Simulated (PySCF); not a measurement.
**CH₃BF₂: NMR shifts at several levels of theory**

How much do the NMR shifts of CH₃BF₂ (`CB(F)F`) depend on the level of theory, and what does each level cost?

Programs: PySCF 2.14.0, with density-fitted response routines of our own. Each step states its level of theory. These are calculated values for one molecule in the gas phase, unless marked as measured. Atoms count from 0, in the outputs and in this text.

### 1 Starting geometry

7 atoms, charge 0, multiplicity 1; geometry from: PBE0-D3(BJ)/def2-SVP.

Bonds of the start (Å): C0–B1 1.56, B1–F2 1.32, B1–F3 1.32, C0–H4 1.10, C0–H5 1.10, C0–H6 1.10.

### 2 Shielding tensors: PBE0/pcSseg-2

The job: settings as JSON, then the geometry in Å.

```
{"job": {"kind": "nmr", "xc": "PBE0", "basis": "pcSseg-2", "pop": false}, "charge": 0, "multiplicity": 1}
C     -0.635643     0.110229     0.261759
B      0.788394    -0.109670    -0.329065
F      1.696850     0.848617    -0.375636
F      1.166008    -1.284678    -0.805279
H     -0.839323     1.162048     0.501023
H     -0.740397    -0.485042     1.184033
H     -1.403429    -0.261686    -0.434230
```

With the program's defaults for keys left out, this is: GIAO PBE0/pcSseg-2 NMR shielding, non-relativistic, gas phase.

Run with:

```bash
$ OMP_NUM_THREADS=1 python probes_run.py task.json out
```

One launch serves the whole session: the jobs run in the order shown.

Output:

```text
coarse grid: 6208 points
cycle   1  E = -264.3521114132  dE =  2.966e-01  |g| = 6.605e-01  |ddm| = 1.627e+00
cycle   2  E = -264.3020815052  dE =  5.003e-02  |g| = 9.116e-01  |ddm| = 6.079e-01
cycle   3  E = -264.4230185494  dE = -1.209e-01  |g| = 6.185e-02  |ddm| = 3.350e-01
cycle   4  E = -264.4237841767  dE = -7.656e-04  |g| = 1.917e-02  |ddm| = 3.823e-02
cycle   5  E = -264.4238667137  dE = -8.254e-05  |g| = 1.575e-03  |ddm| = 1.103e-02
cycle   6  E = -264.4238671262  dE = -4.125e-07  |g| = 2.173e-04  |ddm| = 9.370e-04
final grid: 61744 points
cycle   7  E = -264.4207086276  dE = -1.053e-04  |g| = 5.302e-03  |ddm| = 2.960e-02
cycle   8  E = -264.4207078816  dE =  7.460e-07  |g| = 5.523e-03  |ddm| = 4.700e-03
cycle   9  E = -264.4207140232  dE = -6.142e-06  |g| = 3.429e-04  |ddm| = 2.694e-03
cycle  10  E = -264.4207140273  dE = -4.116e-09  |g| = 2.766e-04  |ddm| = 2.267e-04
cycle  11  E = -264.4207140405  dE = -1.315e-08  |g| = 1.957e-05  |ddm| = 1.103e-04
cycle  12  E = -264.4207140406  dE = -8.606e-11  |g| = 3.809e-06  |ddm| = 1.536e-05
converged SCF energy = -264.4207140406

GIAO shielding tensors (ppm)
atom      isotropic    diamagn.    paramagn.     s11        s22        s33       span
  0 C      188.947     244.805     -55.857    182.839    186.201    197.802     14.964
  1 B       69.563     193.382    -123.819     41.209     77.162     90.319     49.110
  2 F      239.844     468.142    -228.298     62.009    296.411    361.111    299.102
  3 F      244.622     468.287    -223.665     66.952    297.775    369.140    302.187
  4 H       30.870      29.503       1.366     26.702     28.623     37.285     10.583
  5 H       30.738      29.035       1.703     27.171     28.091     36.952      9.780
  6 H       30.745      29.183       1.562     26.918     28.327     36.991     10.073
```

Wall time 12 s (1 thread of Arm Neoverse V1, shared host); peak memory 0.83 GiB.

The references, computed at this level on geometries of the same kind, shield at (ppm): 1H TMS 31.25, 13C TMS 184.1, 19F CFCl3 175.8, 11B BF3·OEt2 99.1. Their shielding less the atom's gives the shift. The references are single molecules in the gas phase, so shifts against H2O, NH3, PH3, H3PO4 or CFCl3 are not on the usual liquid scales and can be off by tens of ppm. Atoms listed in one row are averaged.

```csv
atoms,environment,σ (ppm),δ (ppm)
C0,methyl carbon bonded to B,188.9,-4.8
"H4, H5, H6",hydrogen on a methyl carbon bonded to B,30.78,0.46
B1,"boron bonded to C, 2 F",69.6,29.5
"F2, F3",fluorine bonded to B,242.2,-66.4
```

### 3 NMR shieldings: mPW1PW91/pcSseg-2

The job, as its differences from that of step 2:

```diff
@@ -1,2 +1,2 @@
-{"job": {"kind": "nmr", "xc": "PBE0", "basis": "pcSseg-2", "pop": false}, "charge": 0, "multiplicity": 1}
+{"job": {"kind": "nmr", "xc": "mPW1PW91", "basis": "pcSseg-2", "pop": false}, "charge": 0, "multiplicity": 1}
 C     -0.635643     0.110229     0.261759
```

Level: GIAO mPW1PW91/pcSseg-2 NMR shielding, non-relativistic, gas phase.

Output:

```text
coarse grid: 6208 points
cycle   1  E = -264.5611728947  dE =  2.982e-01  |g| = 6.830e-01  |ddm| = 1.622e+00
cycle   2  E = -264.5074283597  dE =  5.374e-02  |g| = 9.435e-01  |ddm| = 6.187e-01
cycle   3  E = -264.6360040862  dE = -1.286e-01  |g| = 6.363e-02  |ddm| = 3.438e-01
cycle   4  E = -264.6368220389  dE = -8.180e-04  |g| = 1.895e-02  |ddm| = 3.912e-02
cycle   5  E = -264.6369032766  dE = -8.124e-05  |g| = 1.535e-03  |ddm| = 1.084e-02
cycle   6  E = -264.6369036759  dE = -3.993e-07  |g| = 2.231e-04  |ddm| = 9.545e-04
final grid: 61744 points
cycle   7  E = -264.6324502919  dE = -1.030e-04  |g| = 4.592e-03  |ddm| = 2.829e-02
cycle   8  E = -264.6324497615  dE =  5.304e-07  |g| = 4.782e-03  |ddm| = 3.876e-03
cycle   9  E = -264.6324540614  dE = -4.300e-06  |g| = 3.857e-04  |ddm| = 2.218e-03
cycle  10  E = -264.6324540677  dE = -6.340e-09  |g| = 2.855e-04  |ddm| = 2.341e-04
cycle  11  E = -264.6324540825  dE = -1.473e-08  |g| = 1.599e-05  |ddm| = 1.175e-04
cycle  12  E = -264.6324540825  dE = -5.241e-11  |g| = 4.203e-06  |ddm| = 1.275e-05
converged SCF energy = -264.6324540825

GIAO shielding tensors (ppm)
atom      isotropic    diamagn.    paramagn.     s11        s22        s33       span
  0 C      188.139     245.044     -56.905    182.082    185.422    196.913     14.831
  1 B       69.615     193.488    -123.873     41.316     77.036     90.493     49.177
  2 F      241.199     468.112    -226.913     63.851    297.516    362.230    298.380
  3 F      245.904     468.243    -222.339     68.708    298.823    370.182    301.474
  4 H       30.915      29.497       1.418     26.773     28.686     37.286     10.513
  5 H       30.785      29.038       1.746     27.242     28.158     36.953      9.711
  6 H       30.792      29.182       1.609     26.989     28.393     36.993     10.004
```

It took 10 s on 1 thread of Arm Neoverse V1, shared host; peak memory 0.83 GiB.

This run: δ C0 -4.6, B1 29.5, F2 -66.4, H4 0.46 ppm (means over like atoms).

### 4 NMR shieldings: WP04/pcSseg-2

The job, as its differences from that of step 3:

```diff
@@ -1,2 +1,2 @@
-{"job": {"kind": "nmr", "xc": "mPW1PW91", "basis": "pcSseg-2", "pop": false}, "charge": 0, "multiplicity": 1}
+{"job": {"kind": "nmr", "xc": "WP04", "basis": "pcSseg-2", "pop": false}, "charge": 0, "multiplicity": 1}
 C     -0.635643     0.110229     0.261759
```

Level: GIAO WP04/pcSseg-2 NMR shielding, non-relativistic, gas phase.

Output:

```text
coarse grid: 6208 points
cycle   1  E = -269.6504550650  dE =  3.215e-01  |g| = 1.135e+00  |ddm| = 1.581e+00
cycle   2  E = -269.3946526168  dE =  2.558e-01  |g| = 1.735e+00  |ddm| = 1.061e+00
cycle   3  E = -269.8378445991  dE = -4.432e-01  |g| = 1.461e-01  |ddm| = 6.726e-01
cycle   4  E = -269.8419336578  dE = -4.089e-03  |g| = 4.366e-02  |ddm| = 9.090e-02
cycle   5  E = -269.8423863289  dE = -4.527e-04  |g| = 4.945e-03  |ddm| = 2.546e-02
cycle   6  E = -269.8423912080  dE = -4.879e-06  |g| = 1.538e-03  |ddm| = 4.335e-03
final grid: 61744 points
cycle   7  E = -269.8362028783  dE = -1.891e-04  |g| = 6.409e-03  |ddm| = 3.815e-02
cycle   8  E = -269.8361995142  dE =  3.364e-06  |g| = 7.278e-03  |ddm| = 6.811e-03
cycle   9  E = -269.8362113950  dE = -1.188e-05  |g| = 3.475e-04  |ddm| = 4.061e-03
cycle  10  E = -269.8362114121  dE = -1.714e-08  |g| = 1.940e-04  |ddm| = 1.927e-04
cycle  11  E = -269.8362114170  dE = -4.955e-09  |g| = 4.649e-05  |ddm| = 8.399e-05
cycle  12  E = -269.8362114174  dE = -3.673e-10  |g| = 9.452e-06  |ddm| = 2.565e-05
converged SCF energy = -269.8362114174

GIAO shielding tensors (ppm)
atom      isotropic    diamagn.    paramagn.     s11        s22        s33       span
  0 C      175.773     243.375     -67.602    170.104    173.288    183.928     13.824
  1 B       64.364     193.101    -128.737     35.457     70.339     87.295     51.838
  2 F      256.874     470.454    -213.580     88.927    312.321    369.374    280.447
  3 F      260.942     470.802    -209.861     93.062    313.372    376.390    283.327
  4 H       31.151      29.802       1.349     27.310     29.148     36.995      9.685
  5 H       31.042      29.429       1.613     27.781     28.653     36.690      8.910
  6 H       31.043      29.539       1.504     27.529     28.875     36.725      9.196
```

Run time: 9.3 s. Hardware: 1 thread of Arm Neoverse V1, shared host; peak memory 0.83 GiB.

In short: δ C0 -3.7, B1 29.8, F2 -81.6, H4 0.53 ppm (means over like atoms).

### 5 Shielding tensors: B97-2/pcSseg-2

The job, as its differences from that of step 4:

```diff
@@ -1,2 +1,2 @@
-{"job": {"kind": "nmr", "xc": "WP04", "basis": "pcSseg-2", "pop": false}, "charge": 0, "multiplicity": 1}
+{"job": {"kind": "nmr", "xc": "B97-2", "basis": "pcSseg-2", "pop": false}, "charge": 0, "multiplicity": 1}
 C     -0.635643     0.110229     0.261759
```

With the program's defaults for keys left out, this is: GIAO B97-2/pcSseg-2 NMR shielding, non-relativistic, gas phase.

Output:

```text
coarse grid: 6208 points
cycle   1  E = -264.5393644867  dE =  2.938e-01  |g| = 7.178e-01  |ddm| = 1.628e+00
cycle   2  E = -264.4698135684  dE =  6.955e-02  |g| = 1.019e+00  |ddm| = 6.601e-01
cycle   3  E = -264.6211615318  dE = -1.513e-01  |g| = 6.915e-02  |ddm| = 3.757e-01
cycle   4  E = -264.6221620979  dE = -1.001e-03  |g| = 1.905e-02  |ddm| = 4.265e-02
cycle   5  E = -264.6222450798  dE = -8.298e-05  |g| = 1.408e-03  |ddm| = 1.078e-02
cycle   6  E = -264.6222454200  dE = -3.402e-07  |g| = 3.248e-04  |ddm| = 1.022e-03
final grid: 61744 points
cycle   7  E = -264.6143680722  dE = -1.242e-04  |g| = 1.170e-02  |ddm| = 3.122e-02
cycle   8  E = -264.6143517165  dE =  1.636e-05  |g| = 1.587e-02  |ddm| = 8.668e-03
cycle   9  E = -264.6143854628  dE = -3.375e-05  |g| = 7.014e-04  |ddm| = 5.219e-03
cycle  10  E = -264.6143855468  dE = -8.393e-08  |g| = 2.754e-04  |ddm| = 5.090e-04
cycle  11  E = -264.6143855651  dE = -1.838e-08  |g| = 4.100e-05  |ddm| = 1.560e-04
cycle  12  E = -264.6143855655  dE = -3.597e-10  |g| = 5.477e-06  |ddm| = 2.807e-05
converged SCF energy = -264.6143855655

GIAO shielding tensors (ppm)
atom      isotropic    diamagn.    paramagn.     s11        s22        s33       span
  0 C      188.151     245.051     -56.900    182.523    185.328    196.603     14.080
  1 B       71.741     193.682    -121.940     45.082     77.701     92.441     47.358
  2 F      247.178     468.504    -221.326     75.047    302.870    363.616    288.570
  3 F      251.799     468.661    -216.863     79.739    304.183    371.473    291.734
  4 H       30.996      29.588       1.408     26.885     28.782     37.321     10.436
  5 H       30.851      29.147       1.704     27.346     28.262     36.946      9.600
  6 H       30.863      29.284       1.579     27.095     28.494     37.000      9.904
```

Wall time 9.3 s (1 thread of Arm Neoverse V1, shared host); peak memory 0.83 GiB.

This run: δ C0 -4.7, B1 28.4, F2 -72.1, H4 0.46 ppm (means over like atoms).

### 6 Shielding tensors: BHandHLYP/pcSseg-2

The job, as its differences from that of step 5:

```diff
@@ -1,2 +1,2 @@
-{"job": {"kind": "nmr", "xc": "B97-2", "basis": "pcSseg-2", "pop": false}, "charge": 0, "multiplicity": 1}
+{"job": {"kind": "nmr", "xc": "BHandHLYP", "basis": "pcSseg-2", "pop": false}, "charge": 0, "multiplicity": 1}
 C     -0.635643     0.110229     0.261759
```

Method: GIAO BHandHLYP/pcSseg-2 NMR shielding, non-relativistic, gas phase.

Output:

```text
coarse grid: 6208 points
cycle   1  E = -264.5233647496  dE =  3.283e-01  |g| = 6.497e-01  |ddm| = 1.586e+00
cycle   2  E = -264.5254380460  dE = -2.073e-03  |g| = 7.040e-01  |ddm| = 5.127e-01
cycle   3  E = -264.5931315566  dE = -6.769e-02  |g| = 3.824e-02  |ddm| = 2.416e-01
cycle   4  E = -264.5933817672  dE = -2.502e-04  |g| = 1.833e-02  |ddm| = 2.804e-02
cycle   5  E = -264.5934610004  dE = -7.923e-05  |g| = 2.743e-03  |ddm| = 1.237e-02
cycle   6  E = -264.5934626391  dE = -1.639e-06  |g| = 3.693e-04  |ddm| = 1.477e-03
final grid: 61744 points
cycle   7  E = -264.5903768200  dE = -4.554e-05  |g| = 2.653e-03  |ddm| = 1.998e-02
cycle   8  E = -264.5903773829  dE = -5.629e-07  |g| = 1.858e-03  |ddm| = 2.004e-03
cycle   9  E = -264.5903780421  dE = -6.592e-07  |g| = 2.646e-04  |ddm| = 9.846e-04
cycle  10  E = -264.5903780510  dE = -8.895e-09  |g| = 1.158e-04  |ddm| = 1.217e-04
cycle  11  E = -264.5903780531  dE = -2.133e-09  |g| = 9.524e-06  |ddm| = 4.540e-05
cycle  12  E = -264.5903780532  dE = -2.717e-11  |g| = 2.871e-06  |ddm| = 8.794e-06
converged SCF energy = -264.5903780532

GIAO shielding tensors (ppm)
atom      isotropic    diamagn.    paramagn.     s11        s22        s33       span
  0 C      188.733     242.141     -53.408    183.129    185.780    197.290     14.161
  1 B       73.400     192.110    -118.710     43.798     80.205     96.197     52.399
  2 F      258.772     468.558    -209.786     88.979    316.894    370.442    281.464
  3 F      263.436     468.690    -205.254     93.957    318.301    378.049    284.091
  4 H       31.015      29.509       1.506     26.810     28.739     37.497     10.686
  5 H       30.885      29.017       1.868     27.311     28.222     37.121      9.810
  6 H       30.891      29.175       1.716     27.047     28.452     37.175     10.128
```

Run time: 9.3 s. Hardware: 1 thread of Arm Neoverse V1, shared host; peak memory 0.83 GiB.

In short: δ C0 -4.5, B1 30.2, F2 -59.1, H4 0.52 ppm (means over like atoms).

(Part 1 of 2 ends here.)
